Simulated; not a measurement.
# NaIrOs3: one candidate of a structure search

The task: take a trial cell of NaIrOs3 to zero force and stress.

Computed with an electronic-structure code (DFT PBE, scalar-relativistic, plane waves, PAW, unless a step's input says otherwise).

2 further runs of the same task are left out: 1 that didn't finish, 1 set aside as unsound or not needed.

### 1 The starting structure

It takes space group Pm-3m (No. 221, cubic). The conventional cell has a = 4.124 Å, b = 4.124 Å, c = 4.124 Å, α = 90.00°, β = 90.00°, γ = 90.00°. Na (site symmetry m-3m) is surrounded by 6 Os at 2.06 Å. Os (site symmetry 4/mmm) is surrounded by 2 Na at 2.06 Å. Ir (site symmetry m-3m) has 12 Os at 2.92 Å as nearest neighbours.

Coordinates:

```
Na Os Ir
1.0
     4.12424    0.00000    0.00000
     0.00000    4.12424    0.00000
     0.00000    0.00000    4.12424
Na Os Ir
1 3 1
Direct
  0.50000 0.50000 0.50000
  0.50000 0.50000 0.00000
  0.00000 0.50000 0.50000
  0.50000 0.00000 0.50000
  0.00000 0.00000 0.00000
```

A structure generator made this guess: species swapped into a database cell of BaCeO3 (Pm-3m, No. 221), with Ir on the Ba sites, Na on the Ce sites and Os on the O sites. Lengths come from tabulated atomic sizes and are only a guess.

### 2 Probe: one point on a coarse mesh

The input, input.yaml:

```yaml
crystal:
  lattice:
    - [4.12423667, 0.0, 0.0]
    - [0.0, 4.12423667, 0.0]
    - [0.0, 0.0, 4.12423667]
  atoms:
    - { symbol: Na, position: [0.5, 0.5, 0.5] }
    - { symbol: Os, position: [0.5, 0.5, 0.0] }
    - { symbol: Os, position: [0.0, 0.5, 0.5] }
    - { symbol: Os, position: [0.5, 0.0, 0.5] }
    - { symbol: Ir, position: [0.0, 0.0, 0.0] }
basis:
  ecutwfc: 420
kpoints:
  mp_grid: { grid: [4, 4, 4] }
hamiltonian:
  xc: pbe
scf:
  occupations: { method: gaussian, width: 0.1 }
  lower_state_search: "off"
output:
  forces: true
  stress: true
  eigenvalues: true
```

Run with:

```sh
dft run input.yaml --threads 1 --pin off --max-ram 2048MiB --backend cpu --events-out ev --progress --plain --runs-dir out
```

The log of the run (excerpt; [...] marks lines left out):

```text
[...]
SCF converged after 8 iterations
Free energy (F): -47559.304416 eV
[...]
E sigma→0 (E₀):  -47559.296397 eV
Entropy (-TS):   -0.016039 eV (-3.208 meV/atom)
Fermi energy:    21.751169 eV
[...]
--- Forces (eV/Å), atoms counted from 1 ---
  atom   1  Na     0.00000000    -0.00000000     0.00000000
  atom   2  Os     0.00000000     0.00000000     0.00000000
  atom   3  Os     0.00000000    -0.00000000     0.00000000
  atom   4  Os     0.00000000    -0.00000000    -0.00000000
  atom   5  Ir    -0.00000000     0.00000000     0.00000000
[...]
--- Stress (GPa, compression-positive) ---
       35.802000      -0.000000       0.000000
       -0.000000      35.802000      -0.000000
        0.000000       0.000000      35.802000
  P = ⅓ Tr σ = 35.8020 GPa (358.020 kbar)
--- Band table (eV; the first three rows and the last of 10) ---
[...]
```

Run time: 1.9 s. Hardware: 1 thread of Arm Neoverse V2, shared host; peak memory 0.33 GiB.

The probe gives pressure 35.8 GPa, largest force 0.00 eV/Å, gap on this mesh none (metal). A cheap, loose relaxation comes first.

### 3 Coarse relaxation

input.yaml: that of step 2 with these lines changed.

```diff
@@ -24 +24,6 @@
   eigenvalues: true
+relax:
+  adjacent_minimum: "off"
+  f_tol: 0.04
+  max_steps: 70
+  cell: { stress_tol: 0.4 }
```

Run with:

```sh
dft run input.yaml --threads 1 --pin off --max-ram 2048MiB --backend cpu --events-out ev --progress --plain --runs-dir out
```

The log of the run (excerpt; [...] marks lines left out):

```text
Warning: RAYON_NUM_THREADS=1 ignored (pool sized by the plan → 1); use --threads N
[...]
Pseudopotentials: kind: paw
Pseudopotential: Na, paw, valence charge 9, recommended cutoff 420 eV (normal), Na.paw
Pseudopotential: Os, paw, valence charge 16, recommended cutoff 420 eV (normal), Os.paw
Pseudopotential: Ir, paw, valence charge 17, recommended cutoff 420 eV (normal), Ir.paw
Functional definition: PBE
[...]
Crystal: 5 atoms, lattice volume = 70.150 Å³
Basis set: ecut = 420 eV, 1357 PW (Γ), exchange–correlation on 60×60×60 points (8 copies of the dense FFT grid, shifted against one another)
Bands: 45, of which v1, the nominal top of the filled ones, is band 37 counted from 1 (36 counted from 0)
Symmetry: 48 space group operations
Space group: Pm-3m (ITA 221), of the structure as read, at distance tolerance 4.1e-5 Å
k-points: 10 of 64
[...]
       -0.000000      -0.000000       0.009747
  P = ⅓ Tr σ = 0.0097 GPa (0.097 kbar)
--- Band table (eV; the first three rows and the last of 10) ---
[...]
--- Relaxed structure (2 steps of the walk, 2 accepted, 1 SCFs on fresh bases) ---
  F+E_penalty+E_count = -47560.34304407 eV   max|allowed force component| = 7.762e-29 eV/Å   (the final SCF, on the basis selected at the relaxed cell)
  cell:  # Å, volume = 80.8633 Å³
    - [4.324314054151201, -3.0814879110195774e-33, -1.5407439555097887e-33]
    - [-3.0814879110195774e-33, 4.324314054151201, 0.0]
    - [-1.5407439555097887e-33, 0.0, 4.324314054151201]
  atoms:
    - { symbol: Na, position: [0.49999999999999994, 0.49999999999999994, 0.49999999999999994] }
    - { symbol: Os, position: [0.49999999999999994, 0.49999999999999994, 2.310570811802134e-37] }
    - { symbol: Os, position: [1.4349860831192291e-36, 0.49999999999999994, 0.49999999999999994] }
    - { symbol: Os, position: [0.49999999999999994, -5.95884051464807e-37, 0.49999999999999994] }
    - { symbol: Ir, position: [-1.726847659346854e-36, -1.702525861327885e-37, -6.202058494837293e-37] }
```

Run time: 6.6 s. Hardware: 1 thread of Arm Neoverse V2, shared host; peak memory 0.35 GiB.

The steps of the relaxation:

| step | E - E(step 1) (eV/cell) | largest force component (eV/Å) | pressure (GPa) | volume (Å³) |
| --- | --- | --- | --- | --- |
| 1 | 0.0000 | 0.0000 | 35.80 | 70.15 |
| 2 | -1.0341 | 0.0000 | -0.06 | 80.86 |
| 3 | -1.0386 | 0.0000 | 0.01 | 80.86 |

Step 1 is the start. Step 3 repeats the geometry before it on a plane-wave basis chosen anew for that cell, so its energy need not be comparable with the rows above.

|  | before | after | change |
| --- | --- | --- | --- |
| a (Å) | 4.124 | 4.324 | +4.9 % |
| b (Å) | 4.124 | 4.324 | +4.9 % |
| c (Å) | 4.124 | 4.324 | +4.9 % |
| volume (Å³/atom) | 14.03 | 16.17 | +15.3 % |
| shortest distance (Å) | 2.062 | 2.162 | +4.9 % |
| space group (0.01 Å) | Pm-3m | Pm-3m | same |

The run keeps the 48 symmetry operations of the start, so it could not have lowered the symmetry.

### 4 Spin check on a coarse mesh

The input, input.yaml:

```yaml
crystal:
  lattice:
    - [4.3243140542, 0.0, 0.0]
    - [0.0, 4.3243140542, 0.0]
    - [0.0, 0.0, 4.3243140542]
  atoms:
    - { symbol: Na, position: [0.5, 0.5, 0.5] }
    - { symbol: Os, position: [0.5, 0.5, 0.0], spin: 1.0 }
    - { symbol: Os, position: [0.0, 0.5, 0.5], spin: 1.0 }
    - { symbol: Os, position: [0.5, 0.0, 0.5], spin: 1.0 }
    - { symbol: Ir, position: [0.0, 0.0, 0.0], spin: 1.0 }
basis:
  ecutwfc: 420
kpoints:
  mp_grid: { grid: [4, 4, 4] }
hamiltonian:
  xc: pbe
scf:
  occupations: { method: gaussian, width: 0.1 }
  lower_state_search: "off"
output:
  forces: true
  stress: true
  eigenvalues: true
  populations: true
magnetization:
  spin_polarized: true
```

Run with:

```sh
dft run input.yaml --threads 1 --pin off --max-ram 2048MiB --backend cpu --events-out ev --progress --plain --runs-dir out
```

The log of the run (excerpt; [...] marks lines left out):

```text
[...]
SCF converged after 16 iterations
Magnetization: 0.0000 μB (37.0000 up, 37.0000 down)
Absolute magnetization: 0.0000 μB (∫|ρ↑−ρ↓|, with the PAW one-centre terms)
Spin contamination: 0.0000 ħ² per cell (⟨S²⟩ above its minimum at these occupations)
Per-site moments (μB) at R_I (Å): [(-1.2667470667810788e-7, 0.8918897736787501), (1.2873332200783835e-6, 0.8918897736787501), (1.287333220013447e-6, 0.8918897736787501), (1.2873332198039455e-6, 0.8918897736787501), (8.199529835477871e-7, 1.2613226140783587)]
Free energy (F): -47560.343044 eV
[...]
E sigma→0 (E₀):  -47560.334752 eV
Entropy (-TS):   -0.016583 eV (-3.317 meV/atom)
Fermi energy:    18.079753 eV
[...]
--- Forces (eV/Å), atoms counted from 1 ---
  atom   1  Na     0.00000000     0.00000000     0.00000000
  atom   2  Os     0.00000000     0.00000000    -0.00000000
  atom   3  Os     0.00000000     0.00000000     0.00000000
  atom   4  Os     0.00000000    -0.00000000     0.00000000
  atom   5  Ir    -0.00000000    -0.00000000     0.00000000
[...]
--- Stress (GPa, compression-positive) ---
        0.009750      -0.000000       0.000000
        0.000000       0.009750       0.000000
        0.000000       0.000000       0.009750
  P = ⅓ Tr σ = 0.0098 GPa (0.098 kbar)
--- Band table (eV; the first three rows and the last of 20) ---
[...]
--- Löwdin populations: 5 sites ---
  site symbol       q [e]    m [muB]
     0     Na      8.5845    -0.0000
     1     Os     15.9412     0.0000
     2     Os     15.9412     0.0000
     3     Os     15.9412     0.0000
     4     Ir     16.7946     0.0000
  spilling = 0.010774 (of n_electrons = 74.000000)
```

Wall time 7.8 s (1 thread of Arm Neoverse V2, shared host); peak memory 0.37 GiB.

Per atom:

```
atom  Löwdin electrons
 Na1              8.58
 Os2             15.94
 Os3             15.94
 Os4             15.94
 Ir5             16.79
```

The Löwdin counts miss 0.80 of the 74 electrons, which the atomic orbitals do not span, so they are no charges.

The same cell is solved with trial moments on Ir and Os. The largest site moment that stays is 0.00 μB and the cell's total 0.00 μB. The workflow keeps spin only above 0.25 μB on a site, so the next run goes without spin.

(Part 1 of 2 ends here.)
